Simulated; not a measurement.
# Manganese, beta-Sn type under BLYP: from relaxation to bulk modulus, part 3 of 3

What does BLYP give for manganese in the beta-Sn type structure? We relax it, solve it on a dense k-mesh, then scale the cell to 7 volumes from 88 to 112 % of the relaxed one and try a fit of the equation of state. The start is antiferromagnetic (alternate layers). The k-meshes are 14×14×10 for the relaxation; 23×23×13 for the dense run; 16×16×9 for the volumes.

DFT, BLYP, plane waves (420 eV) with PAW, scalar-relativistic. The steps go on from the part before.

## Step 8: At 104 % of the relaxed volume

The input, input.yaml:

```yaml
crystal:
  lattice:
    - [-1.4098166639, 1.7146924411, 1.2572110726]
    - [1.7146924411, -1.4098166639, 1.2572110726]
    - [2.8810130628, 2.8810130628, -0.6988305282]
  atoms:
    - { symbol: Mn, position: [0.0416678999, 0.9583321001, 1.0], spin: -0.681 }
    - { symbol: Mn, position: [0.7083321001, 0.2916678999, 0.5], spin: 0.681 }
hamiltonian:
  xc: blyp
  pseudopotentials:
    kind: paw
    paw:
      Mn: "pseudopotentials/Mn.paw"
basis:
  ecutwfc: 420
  fft_grid_basis: typed
kpoints:
  mp_grid: { grid: [16, 16, 9], shift: [0, 0, 0] }
magnetization:
  spin_polarized: true
scf:
  occupations: { method: fermi_dirac, width: 0.05 }
  lower_state_search: "off"
output:
  stress: true
  write_density: true
  write_potential: true
  elf: true
  volumetric_format: npy
```

The run is started by

```
dft run input.yaml --threads 2 --pin off --max-ram 5120MiB --backend cpu --events-out ev --progress --plain --runs-dir out
```

Output:

```text
Warning: 10 symmetry operations that the atoms keep within the bar at which the run's group was sought (crystal.symmetry.tolerance 1.0e-5, or twice it) were not taken beside the 2 unitary ones that the detection took (of a slab, those that keep its plane). If the more symmetric cell is meant, write the vectors of crystal.lattice to more decimals, or, with the positions in fractional coordinates, give it by lengths and angles (which lays the cell in the standard orientation, to which the deck's other Cartesian keys then refer), with the lengths that are meant to be equal typed equal, the angles likewise, and each angle that the symmetry fixes typed at its exact value (of a frozen-density pass: in the run whose state it reads). The detection then takes those 10 too, where the atoms keep them as a group. The lattice (crystal.lattice as typed, or as saved on a frozen-density pass laid at its state's geometry) misses each of them by more than the tolerance, the farthest off changing a squared length by the fraction 8.6e-5. The run does not impose them: its cell is that one, or, where this deck is also told that its lattice was moved onto its group, that cell laid onto the operations that were taken. If the cell is strained on purpose, what lies past the tolerance is rightly left out.
Warning: RAYON_NUM_THREADS=2 ignored (pool sized by the plan → 2); use --threads N
Engine: dft, x86_64-unknown-linux-gnu
Pseudopotentials: kind: paw
Pseudopotential: Mn, paw, valence charge 15, recommended cutoff 420 eV (normal), <dir>
Functional definition: BLYP
  parameter beta = 0.0042
  parameter a = 0.04918
  parameter b = 0.132
  parameter c = 0.2533
  parameter d = 0.349
  exchange = b88_x(beta = beta)
  correlation = lyp_c(a = a, b = b, c = c, d = d)
Crystal: 2 atoms, lattice volume = 23.300 Å³
Basis set: ecut = 420 eV, 463 PW (Γ), exchange–correlation on 36×36×60 points (8 copies of the dense FFT grid, shifted against one another)
Bands: 20, of which v1, the nominal top of the filled ones, is band 15 counted from 1 (14 counted from 0)
Symmetry: 2 space group operations
Space group: C2 (ITA 5), of the structure as read, at distance tolerance 2.9e-5 Å
Magnetic group: BNS 15.88 (UNI 95), of the structure as read, at distance tolerance 2.9e-5 Å
k-points: 617 of 2304 (time reversal used)
Non-local potential: Mn, projectors of the file, l = 0: 3, l = 1: 2, l = 2: 3, l = 3: 1
PAW form: soft (Blöchl's): semilocal exchange-correlation on the pseudo side does not see the compensation charge
PAW frozen core: Mn, regenerated for the run's functional, and the local potential with it (the file was generated under x = pbe(κ = 0.804, μ = 0.2195149727645171), c = pbe(β = 0.06672455060314922))
PAW one-centre angular grid: Mn, 590 points (default); XC on 64 Gauss nodes
Initial density: superposition of atomic densities (chi_scale 0.1, normalization cell)
Starting moments: Σ|m| = 1.362 μB on 2 of 2 sites
Starting magnetic order: antiferromagnet; an inversion exchanges its spin sublattices: spin-degenerate at every k-point
Initial wavefunctions: pseudopotential atomic-orbital guess
Functional: x = b88, c = lyp
SCF iter   1: F=—  HF=-7812.370232 eV  |F-HF|=—  |Δ(HF+E_count)|=         —  Δρ=4.69e-2 (↑4.69e-2 ↓4.69e-2)  dr2=1.33e0  dr2_m=3.87e-2  M=-0.000 μB ∫|m|=1.106 μB  β_m=0.30  ethr=3.10e-3  ⟨swp⟩=3.5  Hψ=88734  notcnv=0
preconditioner: auto → none  [metal: Δε(μ)=0.003 eV  Ē_g=4.295 eV  σ=0.050 eV  W_gap=0.02  n_scr=8 (ndim 8)  ℏωp=28.8 eV  f_vac=0.000  D(μ)=2.58/eV (n_scr^D=34)  sad-step TF]
SCF iter   2: F=—  HF=-7812.067286 eV  |F-HF|=—  |Δ(HF+E_count)|=   3.03e-1  Δρ=1.73e-2 (↑1.73e-2 ↓1.73e-2)  dr2=1.83e-1  dr2_m=1.16e-2  M=0.000 μB ∫|m|=1.171 μB  β_m=0.30  ethr=3.10e-3  ⟨swp⟩=2.6  Hψ=45241  notcnv=0  defer=100
SCF iter   3: F=—  HF=-7812.013814 eV  |F-HF|=—  |Δ(HF+E_count)|=   5.35e-2  Δρ=7.05e-3 (↑7.05e-3 ↓7.05e-3)  dr2=8.47e-3  dr2_m=5.97e-3  M=0.000 μB ∫|m|=1.219 μB  β_m=1.00  ethr=6.09e-4  ⟨swp⟩=2.0  Hψ=38426  notcnv=0  defer=100
SCF iter   4: F=—  HF=-7812.019355 eV  |F-HF|=—  |Δ(HF+E_count)|=   5.54e-3  Δρ=3.34e-3 (↑3.09e-3 ↓3.34e-3)  dr2=7.22e-4  dr2_m=1.94e-3  M=-0.000 μB ∫|m|=1.270 μB  β_m=1.00  ethr=2.82e-5  ⟨swp⟩=2.8  Hψ=55550  notcnv=0  defer=100
SCF iter   5: F=—  HF=-7812.021313 eV  |F-HF|=—  |Δ(HF+E_count)|=   1.96e-3  Δρ=3.55e-3 (↑3.55e-3 ↓1.28e-3)  dr2=2.75e-3  dr2_m=9.62e-4  M=0.001 μB ∫|m|=1.307 μB  β_m=1.00  ethr=2.41e-6  ⟨swp⟩=2.7  Hψ=41836  notcnv=0  defer=100
SCF iter   6: F=—  HF=-7812.022984 eV  |F-HF|=—  |Δ(HF+E_count)|=   1.67e-3  Δρ=2.25e-3 (↑1.80e-3 ↓2.25e-3)  dr2=6.56e-4  dr2_m=6.70e-4  M=-0.000 μB ∫|m|=1.338 μB  β_m=1.00  ethr=2.41e-6  ⟨swp⟩=1.3  Hψ=25791  notcnv=0  defer=100
SCF iter   7: F=—  HF=-7812.024845 eV  |F-HF|=—  |Δ(HF+E_count)|=   1.86e-3  Δρ=1.57e-3 (↑1.52e-3 ↓1.57e-3)  dr2=2.46e-5  dr2_m=5.01e-4  M=0.000 μB ∫|m|=1.365 μB  β_m=1.00  ethr=2.19e-6  ⟨swp⟩=2.4  Hψ=32757  notcnv=0  defer=100
SCF iter   8: F=—  HF=-7812.026047 eV  |F-HF|=—  |Δ(HF+E_count)|=   1.20e-3  Δρ=1.51e-3 (↑1.51e-3 ↓1.50e-3)  dr2=3.40e-6  dr2_m=4.81e-4  M=0.000 μB ∫|m|=1.391 μB  β_m=1.00  ethr=8.19e-8  ⟨swp⟩=2.0  Hψ=43582  notcnv=0  defer=100
SCF iter   9: F=—  HF=-7812.027077 eV  |F-HF|=—  |Δ(HF+E_count)|=   1.03e-3  Δρ=1.47e-3 (↑1.47e-3 ↓1.47e-3)  dr2=7.15e-7  dr2_m=4.62e-4  M=0.000 μB ∫|m|=1.418 μB  β_m=1.00  ethr=1.13e-8  ⟨swp⟩=2.6  Hψ=45957  notcnv=0  defer=100
SCF iter  10: F=—  HF=-7812.027911 eV  |F-HF|=—  |Δ(HF+E_count)|=   8.34e-4  Δρ=1.44e-3 (↑1.44e-3 ↓1.43e-3)  dr2=1.85e-6  dr2_m=4.39e-4  M=0.000 μB ∫|m|=1.443 μB  β_m=0.30  ethr=2.38e-9  ⟨swp⟩=3.0  Hψ=51420  notcnv=0  defer=100
Mixer restart at iter 10: flushing history
spin-set hold released at iteration 10 (site moments contracting): the magnetisation degrees of freedom join the quasi-Newton model from the next iteration; the mixer history was flushed
SCF iter  11: F=—  HF=-7812.029020 eV  |F-HF|=—  |Δ(HF+E_count)|=   1.11e-3  Δρ=2.10e-3 (↑2.09e-3 ↓2.10e-3)  dr2=1.29e-6  dr2_m=9.37e-4  M=0.000 μB ∫|m|=1.462 μB  β_m=0.65  ethr=2.38e-9  ⟨swp⟩=3.0  Hψ=58500  notcnv=0  defer=100
SCF iter  12: F=—  HF=-7812.030398 eV  |F-HF|=—  |Δ(HF+E_count)|=   1.38e-3  Δρ=3.09e-3 (↑3.09e-3 ↓2.99e-3)  dr2=5.30e-6  dr2_m=1.97e-3  M=0.000 μB ∫|m|=1.501 μB  β_m=0.15  ethr=2.38e-9  ⟨swp⟩=3.0  Hψ=62747  notcnv=0  defer=100
SCF iter  13: F=—  HF=-7812.030887 eV  |F-HF|=—  |Δ(HF+E_count)|=   4.89e-4  Δρ=5.63e-3 (↑1.54e-3 ↓5.63e-3)  dr2=1.63e-2  dr2_m=9.32e-4  M=-0.001 μB ∫|m|=1.524 μB  β_m=0.02  ethr=2.38e-9  ⟨swp⟩=3.4  Hψ=62252  notcnv=0  defer=100  recentre
SCF iter  14: F=—  HF=-7812.030096 eV  |F-HF|=—  |Δ(HF+E_count)|=   7.91e-4  Δρ=2.02e-3 (↑2.02e-3 ↓1.93e-3)  dr2=4.44e-6  dr2_m=8.33e-4  M=0.000 μB ∫|m|=1.516 μB  β_m=0.03  ethr=2.38e-9  ⟨swp⟩=3.2  Hψ=54470  notcnv=0  defer=97
SCF iter  15: F=—  HF=-7812.031156 eV  |F-HF|=—  |Δ(HF+E_count)|=   1.06e-3  Δρ=1.43e-3 (↑1.40e-3 ↓1.43e-3)  dr2=4.54e-5  dr2_m=4.12e-4  M=0.000 μB ∫|m|=1.592 μB  β_m=0.04  ethr=2.38e-9  ⟨swp⟩=3.3  Hψ=62658  notcnv=0  defer=97
SCF iter  16: F=—  HF=-7812.032429 eV  |F-HF|=—  |Δ(HF+E_count)|=   1.27e-3  Δρ=2.25e-3 (↑2.21e-3 ↓2.25e-3)  dr2=8.77e-5  dr2_m=9.90e-4  M=-0.000 μB ∫|m|=1.689 μB  β_m=0.18  ethr=2.38e-9  ⟨swp⟩=3.9  Hψ=73758  notcnv=0  defer=94
SCF iter  17: F=—  HF=-7812.034893 eV  |F-HF|=—  |Δ(HF+E_count)|=   2.46e-3  Δρ=1.25e-3 (↑1.25e-3 ↓1.13e-3)  dr2=1.82e-4  dr2_m=2.45e-4  M=-0.000 μB ∫|m|=1.868 μB  β_m=0.45  ethr=2.38e-9  ⟨swp⟩=3.9  Hψ=73987  notcnv=0  defer=76
SCF iter  18: F=—  HF=-7812.035844 eV  |F-HF|=—  |Δ(HF+E_count)|=   9.52e-4  Δρ=3.69e-4 (↑2.24e-4 ↓3.69e-4)  dr2=2.96e-5  dr2_m=1.35e-5  M=-0.000 μB ∫|m|=2.018 μB  β_m=0.46  ethr=2.38e-9  ⟨swp⟩=3.9  Hψ=74984  notcnv=0  defer=70
SCF iter  19: F=—  HF=-7812.035852 eV  |F-HF|=—  |Δ(HF+E_count)|=   8.24e-6  Δρ=1.25e-4 (↑1.20e-4 ↓1.25e-4)  dr2=7.76e-7  dr2_m=2.93e-6  M=-0.000 μB ∫|m|=2.025 μB  β_m=0.61  ethr=2.38e-9  ⟨swp⟩=2.5  Hψ=47633  notcnv=0  defer=62
SCF iter  20: F=—  HF=-7812.035857 eV  |F-HF|=—  |Δ(HF+E_count)|=   5.12e-6  Δρ=4.96e-5 (↑4.96e-5 ↓4.23e-5)  dr2=6.40e-7  dr2_m=2.81e-7  M=-0.000 μB ∫|m|=2.017 μB  β_m=0.75  ethr=2.38e-9  ⟨swp⟩=2.1  Hψ=44000  notcnv=0  defer=62
SCF iter  21: F=—  HF=-7812.035857 eV  |F-HF|=—  |Δ(HF+E_count)|=   3.49e-8  Δρ=2.97e-5 (↑2.97e-5 ↓2.66e-5)  dr2=2.16e-8  dr2_m=1.62e-7  M=-0.000 μB ∫|m|=2.019 μB  β_m=0.67  ethr=3.33e-10  ⟨swp⟩=6.3  Hψ=159631  notcnv=0
iter 22 did not close the SCF: its close was put off for a magnetic moment that had not settled (scf_convergence_deferred on its scf_iter line)
SCF iter  22: F=-7812.035858 eV  HF=-7812.035858 eV  |F-HF|=3.54e-9  |Δ(HF+E_count)|=   2.39e-7  Δρ=6.90e-6 (↑6.90e-6 ↓6.90e-6)  dr2=1.35e-10  dr2_m=1.01e-8  M=-0.000 μB ∫|m|=2.017 μB  β_m=0.83  ethr=7.21e-11  ⟨swp⟩=8.8  Hψ=165316  notcnv=0
SCF iter  23: F=-7812.035858 eV  HF=-7812.035858 eV  |F-HF|=1.55e-9  |Δ(HF+E_count)|=   1.68e-8  Δρ=1.82e-6 (↑1.82e-6 ↓1.32e-6)  dr2=1.64e-9  dr2_m=1.32e-10  M=-0.000 μB ∫|m|=2.016 μB  ethr=1.00e-12  ⟨swp⟩=4.1  Hψ=137850  notcnv=0
SCF 1 converged in 23 iterations: F = -7812.035858 eV  dr2 = 1.64e-9
SCF converged after 23 iterations
Magnetization: -0.0000 μB (15.0000 up, 15.0000 down)
Absolute magnetization: 2.0161 μB (∫|ρ↑−ρ↓|, with the PAW one-centre terms)
Spin contamination: 0.5572 ħ² per cell (⟨S²⟩ above its minimum at these occupations)
Per-site moments (μB) at R_I (Å): [(-0.9670941986076078, 1.0469202308636536), (0.9670836277357999, 1.0469202308636536)]
Free energy (F): -7812.035858 eV
Harris-Foulkes:  -7812.035858 eV  (|F-HF|=1.55e-9)
Internal energy: -7812.016099 eV  (E = F + TS)
E sigma→0 (E₀):  -7812.025978 eV
Entropy (-TS):   -0.019759 eV (-9.879 meV/atom)
Fermi energy:    18.845877 eV
--- Per-component energies (eV) ---
  E_band       = -349.348919
  E_kinetic    = 614.344888
  E_local      = -3304.807370  (includes V_loc(G=0)·N_el)
  E_nonlocal   = 474.452732
  E_hartree    = 1371.830182
  E_xc         = -226.182282
  E_vxc        = -289.068814  (∫ρ·V_xc dr)
  E_paw        = -2613.959109  (= ΣΔE_a)
  E_vpaw       = -587.930696  (= ΣTr[D̂ρ^β])
  E_aug_tail   = -0.000019  (compensation charges beyond the density's cutoff)
  E_ewald      = -4127.719885
  E_core_change = 0.024765  (= ΣΔE_core)
  E_smearing   = -0.019759  (= −TS)
  E_closure    = 0.000000  (closes the sum)
  Σ components = -7812.035858   (vs F -7812.035858, Δ=0.00e0)
--- Stress (GPa, compression-positive) ---
       -6.554593       0.438868      -0.104050
        0.438868      -6.554593      -0.104050
       -0.104050      -0.104050      -6.966266
  P = ⅓ Tr σ = -6.6918 GPa (-66.918 kbar)
--- Band table (eV; the first three rows and the last of 1234) ---
  k-point 0 ↑: bands = ["-60.5090", "-59.4372", "-29.4682", "-29.0595", "-29.0595", "-28.1343", "-28.0908", "-28.0908", "11.1212", "14.8003", "17.7949", "17.7951", "18.0097", "18.6390", "18.6392", "18.7062", "18.7062", "19.6566", "20.5419", "20.5420"]
  k-point 1 ↑: bands = ["-60.5087", "-59.4376", "-29.4605", "-29.0593", "-29.0593", "-28.1429", "-28.0910", "-28.0910", "11.2454", "14.7757", "17.7698", "17.7699", "17.9567", "18.4880", "18.4881", "18.8932", "18.8932", "19.2937", "20.5390", "20.5390"]
  k-point 2 ↑: bands = ["-60.5078", "-59.4386", "-29.4408", "-29.0588", "-29.0588", "-28.1650", "-28.0916", "-28.0915", "11.6095", "14.6566", "17.7202", "17.7203", "17.7883", "18.3249", "18.3250", "18.5536", "19.1432", "19.1432", "20.5214", "20.5215"]
  k-point 616 ↓: bands = ["-60.4339", "-59.3659", "-29.5083", "-29.3673", "-29.1605", "-28.5072", "-28.1985", "-28.1232", "14.8525", "15.0440", "16.3886", "16.6586", "18.4560", "19.2812", "19.6332", "20.1281", "20.2155", "21.0131", "21.3850", "22.2636"]
```

Wall time 56 s (2 threads of Intel Xeon Platinum 8488C (Sapphire Rapids), shared host); peak memory 0.82 GiB.

Density in a lattice plane of the grid's cell (edges 2.55 and 4.13 Å, at 0.292 of the third edge), which holds Mn. It is the smooth density of the valence electrons, not physical close to the nuclei.

Values in e/Å³, 12 rows by 8 columns:
```
 0.53  0.93  0.99  0.60  0.37  0.30  0.29  0.34
 0.34  0.41  0.42  0.35  0.31  0.30  0.30  0.31
 0.30  0.28  0.27  0.29  0.34  0.42  0.44  0.37
 0.42  0.28  0.27  0.35  0.76  1.71  1.97  1.05
 0.98  0.37  0.32  0.62  3.47 10.91 12.99  5.69
 1.50  0.43  0.36  0.85  6.06 19.70 23.49 10.13
 0.98  0.37  0.32  0.62  3.47 10.91 12.99  5.69
 0.42  0.28  0.27  0.35  0.76  1.71  1.97  1.05
 0.30  0.28  0.27  0.29  0.34  0.42  0.44  0.37
 0.34  0.41  0.42  0.35  0.31  0.30  0.30  0.31
 0.53  0.93  0.99  0.60  0.37  0.30  0.29  0.34
 0.72  1.51  1.62  0.84  0.42  0.30  0.30  0.38
```
Columns run along the first of these edges and rows up along the second, over one cell in 8 and 12 even steps from the bottom left corner. Atoms in the plane (fractional): Mn at (0.71, 0.50).

Spin density (up less down) in a lattice plane of the grid's cell (edges 2.55 and 4.13 Å, at 0.292 of the third edge), which holds Mn.

Ten even steps from '0' (-0.08 e/Å³) to '9' (1.80 e/Å³):
```
00000000000000
00000000000000
00000000000000
00000000000000
00000000000000
00000000000000
00000001111111
00000001244421
00000012478631
00000002489841
00000012478631
00000001244421
00000001111111
00000000000000
00000000000000
00000000000000
00000000000000
00000000000000
00000000000000
00000000000000
```
Columns run along the first of these edges and rows up along the second, over one cell in 14 and 20 even steps from the bottom left corner. Atoms in the plane (fractional): Mn at (0.71, 0.50).

## Step 9: At 108 % of the relaxed volume

Edit input.yaml of step 8 so:

```diff
@@ -2,5 +2,5 @@
   lattice:
-    - [-1.4098166639, 1.7146924411, 1.2572110726]
-    - [1.7146924411, -1.4098166639, 1.2572110726]
-    - [2.8810130628, 2.8810130628, -0.6988305282]
+    - [-1.4276643392, 1.7363997131, 1.2731268264]
+    - [1.7363997131, -1.4276643392, 1.2731268264]
+    - [2.9174854544, 2.9174854544, -0.7076774235]
   atoms:
```

The run is started by

```
dft run input.yaml --threads 2 --pin off --max-ram 5120MiB --backend cpu --events-out ev --progress --plain --runs-dir out
```

Output, cut to the lines that bear on the results:

```text
Warning: 10 symmetry operations that the atoms keep within the bar at which the run's group was sought (crystal.symmetry.tolerance 1.0e-5, or twice it) were not taken beside the 2 unitary ones that the detection took (of a slab, those that keep its plane). If the more symmetric cell is [...]
Warning: RAYON_NUM_THREADS=2 ignored (pool sized by the plan → 2); use --threads N
[...]
[... 3 set-up lines as earlier in the session ...]
[...]
Crystal: 2 atoms, lattice volume = 24.196 Å³
[...]
Spin contamination: 0.7611 ħ² per cell (⟨S²⟩ above its minimum at these occupations)
Per-site moments (μB) at R_I (Å): [(-1.1999492316315046, 1.0601737926275265), (1.1999604715582481, 1.0601737926275265)]
Free energy (F): -7811.983511 eV
[...]
E sigma→0 (E₀):  -7811.973070 eV
Entropy (-TS):   -0.020882 eV (-10.441 meV/atom)
Fermi energy:    18.068424 eV
[...]
--- Stress (GPa, compression-positive) ---
      -11.492391       0.931663      -0.224026
        0.931663     -11.492391      -0.224026
       -0.224026      -0.224026     -12.368262
  P = ⅓ Tr σ = -11.7843 GPa (-117.843 kbar)
--- Band table (eV; the first three rows and the last of 1234) ---
[... band rows left out ...]
[...]
```

It took 59 s on 2 threads of Intel Xeon Platinum 8488C (Sapphire Rapids), shared host; peak memory 0.86 GiB.

## Step 10: At 112 % of the relaxed volume

Edit input.yaml of step 9 so:

```diff
@@ -2,5 +2,5 @@
   lattice:
-    - [-1.4276643392, 1.7363997131, 1.2731268264]
-    - [1.7363997131, -1.4276643392, 1.2731268264]
-    - [2.9174854544, 2.9174854544, -0.7076774235]
+    - [-1.4450765959, 1.7575774065, 1.2886542936]
+    - [1.7575774065, -1.4450765959, 1.2886542936]
+    - [2.9530680522, 2.9530680522, -0.7163084866]
   atoms:
@@ -26,5 +26 @@
   stress: true
-  write_density: true
-  write_potential: true
-  elf: true
-  volumetric_format: npy
```

The run is started by

```
dft run input.yaml --threads 2 --pin off --max-ram 5120MiB --backend cpu --events-out ev --progress --plain --runs-dir out
```

Output, cut to the lines that bear on the results:

```text
Warning: 10 symmetry operations that the atoms keep within the bar at which the run's group was sought (crystal.symmetry.tolerance 1.0e-5, or twice it) were not taken beside the 2 unitary ones that the detection took (of a slab, those that keep its plane). If the more symmetric cell is [...]
Warning: RAYON_NUM_THREADS=2 ignored (pool sized by the plan → 2); use --threads N
[...]
[... 3 set-up lines as earlier in the session ...]
[...]
Crystal: 2 atoms, lattice volume = 25.092 Å³
[...]
SCF converged after 24 iterations
Magnetization: -0.0002 μB (14.9999 up, 15.0001 down)
Absolute magnetization: 3.0484 μB (∫|ρ↑−ρ↓|, with the PAW one-centre terms)
Spin contamination: 1.0016 ħ² per cell (⟨S²⟩ above its minimum at these occupations)
Per-site moments (μB) at R_I (Å): [(-1.4639000065901564, 1.0731040156807286), (1.4637176882950023, 1.0731040156807286)]
Free energy (F): -7811.907561 eV
[...]
E sigma→0 (E₀):  -7811.895011 eV
Entropy (-TS):   -0.025100 eV (-12.550 meV/atom)
Fermi energy:    17.359965 eV
[...]
--- Stress (GPa, compression-positive) ---
      -14.548882       1.114674      -0.268837
        1.114674     -14.548882      -0.268837
       -0.268836      -0.268836     -15.597366
  P = ⅓ Tr σ = -14.8984 GPa (-148.984 kbar)
```

Run time: 51 s. Hardware: 2 threads of Intel Xeon Platinum 8488C (Sapphire Rapids), shared host; peak memory 0.88 GiB.

## Step 11: The equation of state

The cell was scaled evenly, with its shape and the fractional positions fixed.

| V (Å³/atom) | E − lowest (meV/atom) | P from the stress (GPa) | largest moment (μB) |
| --- | --- | --- | --- |
| 9.858 | 138.8 | 38.99 | 0.00 |
| 10.306 | 54.6 | 22.06 | 0.00 |
| 10.754 | 12.1 | 9.13 | 0.33 |
| 11.202 | 0.0 | -0.03 | 0.68 |
| 11.650 | 9.7 | -6.69 | 0.97 |
| 12.098 | 36.2 | -11.78 | 1.20 |
| 12.546 | 75.2 | -14.90 | 1.46 |

No single fit is made: the magnetic state changes along the curve.

## Step 12: Results

This closing draws on all 3 parts.

| quantity | value |
| --- | --- |
| space group (spins left aside) | P6_3/mmc (No. 194) |
| conventional cell | a = 2.518 Å, c = 4.080 Å (c/a = 1.620) |
| volume | 11.202 Å³/atom |
| shortest distance | 2.505 Å |
| gap on the mesh | none (levels filled in part) |
| magnetic state | antiferromagnetic, up to 0.68 μB per atom |
| relative to alpha-Mn (A12), ferrimagnetic | +80 meV/atom |

The relaxation shrank the cell by 9.2 % in volume. What began as beta-Sn type has relaxed into hcp. What follows belongs to that structure, not to the type named at the start. The mesh has less symmetry than the lattice, which may have let the distortion in. Against the reference form of manganese (alpha-Mn (A12), ferrimagnetic, computed apart with the same settings) it stands 80 meV/atom higher. It ends antiferromagnetic, with up to 0.68 μB per atom. Levels at the Fermi energy are filled in part, as in a metal.
